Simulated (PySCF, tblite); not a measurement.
# C6H9AlSSi: geometry, infrared bands and NMR shifts

What infrared bands and NMR shifts should C6H9AlSSi (`CC#[C][AlH][C]#CCS[SiH3]`) show?

The runs use tblite 0.8.0 and PySCF 2.14.0, with density-fitted response routines of our own; the level of theory stands in each step. All values are computed, except where a source is named. Atoms count from 0, in the outputs and in this text.

### Step 1. Starting geometry

18 atoms, charge 0, multiplicity 1; geometry from: force field or distance geometry start.

Bonds of the start (Å): C0–C1 1.47, C1–C2 1.21, C2–Al3 1.97, Al3–C4 1.96, C4–C5 1.23, C5–C6 1.46, C6–S7 1.79, S7–Si8 2.13, C0–H9 1.10, C0–H10 1.11, C0–H11 1.12, Al3–H12 1.61, C6–H13 1.11, C6–H14 1.12, Si8–H15 1.49, Si8–H16 1.44, Si8–H17 1.49.

### Step 2. Geometry optimisation with GFN2-xTB

Job settings and geometry (Å):

```
{"job": {"kind": "relax", "xc": "GFN2-xTB", "basis": "xTB"}, "charge": 0, "multiplicity": 1}
C      5.413500    -0.021500    -0.595200
C      4.073900    -0.604500    -0.451100
C      2.972100    -1.088500    -0.317900
Al     1.151800    -1.814100    -0.132700
C     -0.290700    -0.585000     0.360800
C     -1.188600     0.205300     0.637400
C     -2.231800     1.162900     0.989800
S     -3.722300     0.332300     1.533100
Si    -4.726500    -0.774100     0.010200
H      5.964100    -0.462900    -1.438300
H      5.944300    -0.185500     0.360200
H      5.319400     1.068600    -0.818100
H      0.776700    -3.116600    -1.008900
H     -2.494000     1.777400     0.100700
H     -1.814900     1.835700     1.777300
H     -5.016300     0.140500    -1.123300
H     -4.063200    -1.981000    -0.416800
H     -6.076300    -1.147300     0.521200
```

The run is started by

```sh
OMP_NUM_THREADS=1 python probes_run.py task.json out
```

This one command runs all jobs of the session in turn.

What it wrote:

```text
step      E/eV     max force
  0    -635.48255    1.830
  1    -635.61305    2.154
  2    -635.73907    1.249
  3    -635.79133    0.783
  4    -635.84252    1.953
  5    -635.87247    1.515
  6    -635.88885    0.515
  7    -635.90148    0.358
  8    -635.90992    0.499
  9    -635.91922    0.432
 10    -635.92792    0.325
 11    -635.93671    0.294
 12    -635.94372    0.270
 13    -635.94848    0.193
 14    -635.95171    0.175
 15    -635.95472    0.165
 16    -635.95818    0.201
 17    -635.96215    0.199
 18    -635.96611    0.154
 19    -635.96965    0.144
 20    -635.97265    0.138
 21    -635.97529    0.149
 22    -635.97767    0.122
 23    -635.97973    0.108
 24    -635.98178    0.141
 25    -635.98431    0.205
 26    -635.98734    0.202
 27    -635.99024    0.131
 28    -635.99228    0.133
 29    -635.99340    0.093
 30    -635.99411    0.081
 31    -635.99468    0.074
 32    -635.99522    0.068
 33    -635.99585    0.071
 34    -635.99653    0.088
 35    -635.99711    0.071
 36    -635.99752    0.046
 37    -635.99786    0.053
 38    -635.99826    0.058
 39    -635.99880    0.076
 40    -635.99942    0.069
 41    -635.99996    0.056
 42    -636.00041    0.044
 43    -636.00085    0.074
 44    -636.00141    0.091
 45    -636.00206    0.078
 46    -636.00258    0.059
 47    -636.00289    0.041
 48    -636.00310    0.031
 49    -636.00331    0.036
 50    -636.00353    0.038
 51    -636.00374    0.041
 52    -636.00394    0.044
 53    -636.00420    0.045
 54    -636.00461    0.055
 55    -636.00515    0.055
 56    -636.00566    0.057
 57    -636.00604    0.047
 58    -636.00638    0.047
 59    -636.00679    0.060
 60    -636.00736    0.061
 61    -636.00795    0.052
 62    -636.00840    0.046
 63    -636.00881    0.052
 64    -636.00934    0.053
 65    -636.01000    0.061
 66    -636.01053    0.043
 67    -636.01076    0.023
 68    -636.01084    0.021
 69    -636.01089    0.021
 70    -636.01098    0.021
 71    -636.01113    0.025
 72    -636.01131    0.029
 73    -636.01149    0.036
 74    -636.01168    0.039
 75    -636.01196    0.042
 76    -636.01237    0.043
 77    -636.01292    0.051
 78    -636.01354    0.055
 79    -636.01411    0.074
 80    -636.01455    0.057
 81    -636.01500    0.051
 82    -636.01561    0.056
 83    -636.01637    0.071
 84    -636.01725    0.087
 85    -636.01822    0.075
 86    -636.01922    0.069
 87    -636.01998    0.056
 88    -636.02044    0.039
 89    -636.02066    0.042
 90    -636.02093    0.028
 91    -636.02106    0.027
 92    -636.02119    0.028
 93    -636.02133    0.024
 94    -636.02156    0.022
 95    -636.02174    0.021
 96    -636.02184    0.018
 97    -636.02188    0.015
 98    -636.02192    0.014
 99    -636.02197    0.018
100    -636.02204    0.019
101    -636.02214    0.020
102    -636.02231    0.032
103    -636.02254    0.043
104    -636.02283    0.043
105    -636.02309    0.082
106    -636.02332    0.101
107    -636.02362    0.053
108    -636.02412    0.116
109    -636.02452    0.147
110    -636.02518    0.103
111    -636.02717    0.232
112    -636.02772    0.085
113    -636.02838    0.068
114    -636.02923    0.061
115    -636.02997    0.066
116    -636.03052    0.055
117    -636.03074    0.034
118    -636.03099    0.041
119    -636.03126    0.064
120    -636.03178    0.085
121    -636.03247    0.108
122    -636.03316    0.070
123    -636.03364    0.075
124    -636.03405    0.034
125    -636.03423    0.030
126    -636.03443    0.022
127    -636.03457    0.028
128    -636.03472    0.057
129    -636.03489    0.042
130    -636.03509    0.035
131    -636.03519    0.023
132    -636.03526    0.023
133    -636.03533    0.030
134    -636.03542    0.034
135    -636.03553    0.042
136    -636.03567    0.028
137    -636.03582    0.039
138    -636.03596    0.029
139    -636.03611    0.023
140    -636.03625    0.028
141    -636.03637    0.023
142    -636.03646    0.018
143    -636.03651    0.016
144    -636.03656    0.014
145    -636.03661    0.013
146    -636.03664    0.013
147    -636.03666    0.012
148    -636.03669    0.010
149    -636.03671    0.010
150    -636.03673    0.009
```

Relaxation path: (not every step is listed)

| step | energy from step 0 (eV) | largest force (eV/Å) |
| --- | --- | --- |
| 0 | 0.0000 | 1.8296 |
| 1 | -0.1305 | 2.1544 |
| 2 | -0.2565 | 1.2495 |
| 3 | -0.3088 | 0.7835 |
| 4 | -0.3600 | 1.9529 |
| 5 | -0.3899 | 1.5150 |
| 6 | -0.4063 | 0.5150 |
| 7 | -0.4189 | 0.3578 |
| 8 | -0.4274 | 0.4989 |
| 21 | -0.4927 | 0.1493 |
| 34 | -0.5140 | 0.0883 |
| 47 | -0.5203 | 0.0409 |
| 60 | -0.5248 | 0.0606 |
| 73 | -0.5289 | 0.0356 |
| 86 | -0.5367 | 0.0694 |
| 99 | -0.5394 | 0.0179 |
| 112 | -0.5452 | 0.0851 |
| 125 | -0.5517 | 0.0296 |
| 138 | -0.5534 | 0.0292 |
| 145 | -0.5541 | 0.0129 |
| 146 | -0.5541 | 0.0133 |
| 147 | -0.5541 | 0.0124 |
| 148 | -0.5541 | 0.0105 |
| 149 | -0.5542 | 0.0101 |
| 150 | -0.5542 | 0.0093 |

Distances of close pairs at the start and the end, largest changes first:

```csv
bond,before (Å),after (Å),change (Å)
Al3–H12,1.614,1.545,-0.069
C6–S7,1.791,1.851,+0.061
Si8–H17,1.491,1.453,-0.038
C2–Al3,1.968,1.936,-0.032
C0–H11,1.117,1.091,-0.026
C6–H14,1.117,1.091,-0.026
Si8–H15,1.485,1.460,-0.025
C5–C6,1.459,1.437,-0.023
```

The end geometry stands in the next job.

### Step 3. Harmonic vibrations with GFN2-xTB

Job settings and geometry (Å):

```
{"job": {"kind": "ir", "xc": "GFN2-xTB", "basis": "xTB"}, "charge": 0, "multiplicity": 1}
C      5.386975    -0.459566    -0.614959
C      3.953537    -0.644943    -0.552576
C      2.747312    -0.798482    -0.498635
Al     0.829043    -1.051656    -0.435014
C     -0.525327     0.177364     0.224641
C     -1.498752     0.789356     0.625816
C     -2.694828     1.437451     1.087715
S     -3.943046     0.199855     1.669244
Si    -4.007671    -1.156164     0.008019
H      5.807871    -1.070604    -1.413975
H      5.844816    -0.750911     0.330873
H      5.619772     0.587531    -0.811387
H      0.268205    -2.390062    -0.966383
H     -3.160374     2.025677     0.294280
H     -2.499919     2.073482     1.952091
H     -4.215800    -0.348012    -1.190485
H     -2.758164    -1.904361    -0.058197
H     -5.162409    -1.974398     0.337276
```

What it wrote:

```text
mode    cm-1     km/mol
  1      13.2      0.68
  2      22.5      0.70
  3      24.6      0.22
  4      40.3      2.23
  5      59.4      3.78
  6      93.7      0.85
  7     105.3      1.01
  8     131.0      2.34
  9     139.5      0.79
 10     179.8      7.73
 11     238.3     19.45
 12     307.4      0.68
 13     321.2      0.15
 14     326.7      0.76
 15     387.2     22.70
 16     456.5     22.51
 17     504.2     41.31
 18     521.1     89.51
 19     541.0     74.67
 20     551.1     18.43
 21     573.6     48.66
 22     669.2    717.00
 23     683.8     32.81
 24     746.8    155.38
 25     771.4    375.95
 26     780.0    205.90
 27     849.5      1.50
 28    1010.9      6.53
 29    1011.5      7.86
 30    1051.5      4.56
 31    1065.4     26.53
 32    1094.5      0.42
 33    1187.5      9.24
 34    1381.7      2.19
 35    1405.8      2.37
 36    1447.8      6.81
 37    1448.5      7.21
 38    1779.6    274.21
 39    2213.1    223.98
 40    2231.8    253.50
 41    2284.6    282.62
 42    2302.8    174.06
 43    2358.4    230.05
 44    2946.5     10.75
 45    2977.7      3.46
 46    2996.9     18.87
 47    2997.7     18.33
 48    3005.1     26.68
```

The strongest bands and the atoms that carry them (share of the mass-weighted mode):

```csv
cm⁻¹,km/mol,atoms
669,717.0,"H12 67 %, Al3 22 %"
771,375.9,"H17 36 %, H16 35 %, H15 20 %"
780,205.9,"H16 48 %, H15 46 %"
1780,274.2,H12 96 %
2213,224.0,"C5 54 %, C4 43 %"
2232,253.5,"C1 54 %, C2 43 %"
2285,282.6,H15 87 %
2358,230.1,H17 97 %
```

### Step 4. Nuclear shieldings: PBE0/pcSseg-1

The job, as its differences from that of step 3:

```diff
@@ -1,2 +1,2 @@
-{"job": {"kind": "ir", "xc": "GFN2-xTB", "basis": "xTB"}, "charge": 0, "multiplicity": 1}
+{"job": {"kind": "nmr", "xc": "PBE0", "basis": "pcSseg-1"}, "charge": 0, "multiplicity": 1}
 C      5.386975    -0.459566    -0.614959
```

With the program's defaults for keys left out, this is: GIAO PBE0/pcSseg-1 NMR shielding, non-relativistic, gas phase.

What it wrote:

```text
coarse grid: 16968 points
cycle   1  E = -1163.2079006146  dE =  7.844e-01  |g| = 5.467e-01  |ddm| = 4.380e+00
cycle   2  E = -1163.1745992970  dE =  3.330e-02  |g| = 6.493e-01  |ddm| = 1.634e+00
cycle   3  E = -1163.2760759168  dE = -1.015e-01  |g| = 2.323e-01  |ddm| = 7.906e-01
cycle   4  E = -1163.2899488911  dE = -1.387e-02  |g| = 4.620e-02  |ddm| = 2.052e-01
cycle   5  E = -1163.2905113333  dE = -5.624e-04  |g| = 8.646e-03  |ddm| = 5.753e-02
cycle   6  E = -1163.2905282664  dE = -1.693e-05  |g| = 2.937e-03  |ddm| = 1.089e-02
cycle   7  E = -1163.2905300131  dE = -1.747e-06  |g| = 1.235e-03  |ddm| = 3.350e-03
final grid: 151160 points
cycle   8  E = -1163.3468927694  dE = -2.410e-05  |g| = 8.213e-03  |ddm| = 5.555e-02
cycle   9  E = -1163.3468763686  dE =  1.640e-05  |g| = 1.136e-02  |ddm| = 1.972e-02
cycle  10  E = -1163.3469082431  dE = -3.187e-05  |g| = 2.967e-03  |ddm| = 1.120e-02
cycle  11  E = -1163.3469104549  dE = -2.212e-06  |g| = 3.446e-04  |ddm| = 2.384e-03
cycle  12  E = -1163.3469104812  dE = -2.631e-08  |g| = 1.573e-04  |ddm| = 4.996e-04
cycle  13  E = -1163.3469104860  dE = -4.759e-09  |g| = 8.228e-05  |ddm| = 1.726e-04
cycle  14  E = -1163.3469104877  dE = -1.744e-09  |g| = 1.461e-05  |ddm| = 8.025e-05
cycle  15  E = -1163.3469104878  dE = -5.912e-11  |g| = 1.962e-06  |ddm| = 1.714e-05
converged SCF energy = -1163.3469104878

GIAO shielding tensors (ppm)
atom      isotropic    diamagn.    paramagn.     s11        s22        s33       span
  0 C      180.307     251.569     -71.262    171.482    171.880    197.559     26.077
  1 C       68.123     276.386    -208.262    -33.524    -28.118    266.012    299.536
  2 C       92.981     252.434    -159.453      3.212     11.801    263.930    260.718
  3 Al     380.191     801.190    -420.999    333.098    392.589    414.887     81.789
  4 C       82.893     255.884    -172.991      1.316      9.113    238.250    236.934
  5 C       70.401     273.742    -203.341    -34.375    -20.459    266.038    300.413
  6 C      163.923     248.356     -84.433    149.762    166.494    175.513     25.752
  7 S      638.100    1055.303    -417.203    489.374    527.334    897.591    408.216
  8 Si     406.868     878.684    -471.816    364.147    404.287    452.168     88.021
  9 H       29.576      24.779       4.797     24.573     27.871     36.285     11.712
 10 H       29.575      26.983       2.592     24.728     27.864     36.133     11.405
 11 H       29.576      29.396       0.180     24.581     28.038     36.111     11.530
 12 H       26.987      31.061      -4.074     22.915     26.875     31.172      8.256
 13 H       28.230      29.177      -0.947     22.088     27.483     35.118     13.031
 14 H       28.323      28.840      -0.517     21.874     27.005     36.091     14.216
 15 H       27.248      28.979      -1.731     23.956     24.814     32.975      9.020
 16 H       26.734      29.812      -3.079     22.694     26.007     31.500      8.806
 17 H       27.290      27.587      -0.297     23.831     24.898     33.141      9.311
```

It took 47 s on 1 thread of Intel Xeon 6975P-C, shared host; peak memory 0.97 GiB.

Shifts follow as δ = σ(reference) − σ, with reference shieldings (ppm) from runs at the same level and on the same kind of geometry: ¹H TMS 31.72, ¹³C TMS 186.9, ²⁹Si TMS 349.2, ³³S CS2 504, ²⁷Al AlH4- 490.0. The references are single molecules in the gas phase. Shifts against hydride references such as AlH4− lie on their own scale. Atoms listed in one row are averaged.

```csv
atoms,environment,σ (ppm),δ (ppm)
C1,alkyne carbon,68.1,118.8
C5,alkyne carbon,70.4,116.5
C4,alkyne carbon,82.9,104.0
C2,alkyne carbon,93.0,93.9
C6,propargylic sp3 CH2 bonded to S,163.9,23.0
C0,propargylic methyl carbon,180.3,6.6
H12,hydrogen on an aluminium bonded to 2 C,26.99,4.73
"H15, H16, H17",hydrogen on a silicon bonded to S,27.09,4.63
"H13, H14",hydrogen on a propargylic sp3 CH2 bonded to S,28.28,3.44
"H9, H10, H11",hydrogen on a propargylic methyl carbon,29.58,2.14
Al3,"aluminium bonded to 2 C, H",380.2,109.8
S7,"sulfur bonded to C, Si",638,-134
Si8,"silicon bonded to S, 3 H",406.9,-57.7
```

The run also stored atomic charges by several schemes (e):

| atoms | Mulliken | IAO | Hirshfeld | ESP fit |
| --- | --- | --- | --- | --- |
| C0 | -0.17 | -0.44 | -0.09 | -0.54 |
| C1 | 0.00 | 0.02 | -0.02 | 0.41 |
| C2 | -0.52 | -0.43 | -0.26 | -0.89 |
| Al3 | 0.70 | 0.88 | 0.56 | 1.32 |
| C4 | -0.52 | -0.40 | -0.23 | -0.69 |
| C5 | 0.13 | -0.01 | -0.03 | 0.23 |
| C6 | -0.27 | -0.34 | -0.05 | -0.37 |
| S7 | -0.27 | -0.18 | -0.10 | -0.25 |
| Si8 | 0.48 | 0.55 | 0.29 | 0.28 |

Mayer bond orders: C0–C1 1.18, C1–C2 2.31, C2–Al3 1.07, Al3–C4 1.01, C4–C5 2.33, C5–C6 1.05, C6–S7 1.00, S7–Si8 0.94.

The fields below are evaluated on a grid from the run's orbitals.

Frontier orbitals at PBE0/pcSseg-1, with the share of their density that lies nearest to each atom:

```
orbital  energy (eV)                                       lies on
   HOMO        -6.97                                       S7 77 %
   LUMO        -1.80  Al3 45 %; H12 11 %; 4 C atoms about 9 % each
```

ELF in a plane through or near 9 of the atoms.

Ten even steps from '0' (0.00) to '9' (1.00):
```
0000000000000000000000000000
0000000000000000000000000000
0000000000000000000000000000
0000000000000000025100000000
0000000000000000069500000000
0000000000000022158500000000
0000660000000356662413510000
0001883143101578193758840000
0001784465412737575668850000
0001458386762923840477520000
0005838776845186401564100000
0019973684915232026262300000
0008940676712120099476960000
0000200242139990499319990000
0000000000079990299449990000
0000000000069990044116730000
0000000000017820000000000000
0000000000000000000000000000
0000000000000000000000000000
0000000000000000000000000000
```
The map spans 17.1 Å across and 10.6 Å up, centred on the molecule. Atoms in the plane (x, y in Å): C0 (-5.4, 0.2), C1 (-4.0, -0.1), C2 (-2.8, -0.4), Al3 (-0.9, -0.8), C4 (0.6, 0.5), C5 (1.6, 1.1), C6 (2.9, 1.7), Si8 (3.9, -1.2), H12 (-0.5, -2.3).

On the surface of density 0.002 e/bohr³ the electrostatic potential runs from -0.95 V near S7 to 2.48 V near Al3.

### Step 5. Outcome

```
                                                              quantity                                     value
                             strongest single infrared mode (GFN2-xTB)                      669 cm⁻¹, 717 km/mol
                                          zero-point energy (GFN2-xTB)                             71.8 kcal/mol
                                ¹³C shifts against TMS (PBE0/pcSseg-1)  118.8, 116.5, 104.0, 93.9, 23.0, 6.6 ppm
¹H shifts against TMS (PBE0/pcSseg-1, means over atoms taken as alike)                4.73, 4.63, 3.44, 2.14 ppm
                             ²⁷Al shifts against AlH4- (PBE0/pcSseg-1)                                 109.8 ppm
                                ³³S shifts against CS2 (PBE0/pcSseg-1)                                  -134 ppm
                               ²⁹Si shifts against TMS (PBE0/pcSseg-1)                                 -57.7 ppm
                                 surface potential, least and greatest                        -0.95 V and 2.48 V
```

Relaxing lowered the energy by 0.554 eV in 150 steps; the close pair that moved most is Al3–H12, from 1.614 to 1.545 Å. All 48 modes are real, so the xTB geometry is a minimum. The strongest single mode, at 669 cm⁻¹, moves mainly H12. GFN2-xTB is a fitted tight-binding method: band positions and strengths are rough. Its intensities can rank the bands wrongly. At PBE0/pcSseg-1: The widest tensor belongs to S7: span 408 ppm, with a paramagnetic part of -417 ppm. By nearest atom (PBE0/pcSseg-1), the HOMO sits on S7 77 % and the LUMO on Al3 45 %; H12 11 %.
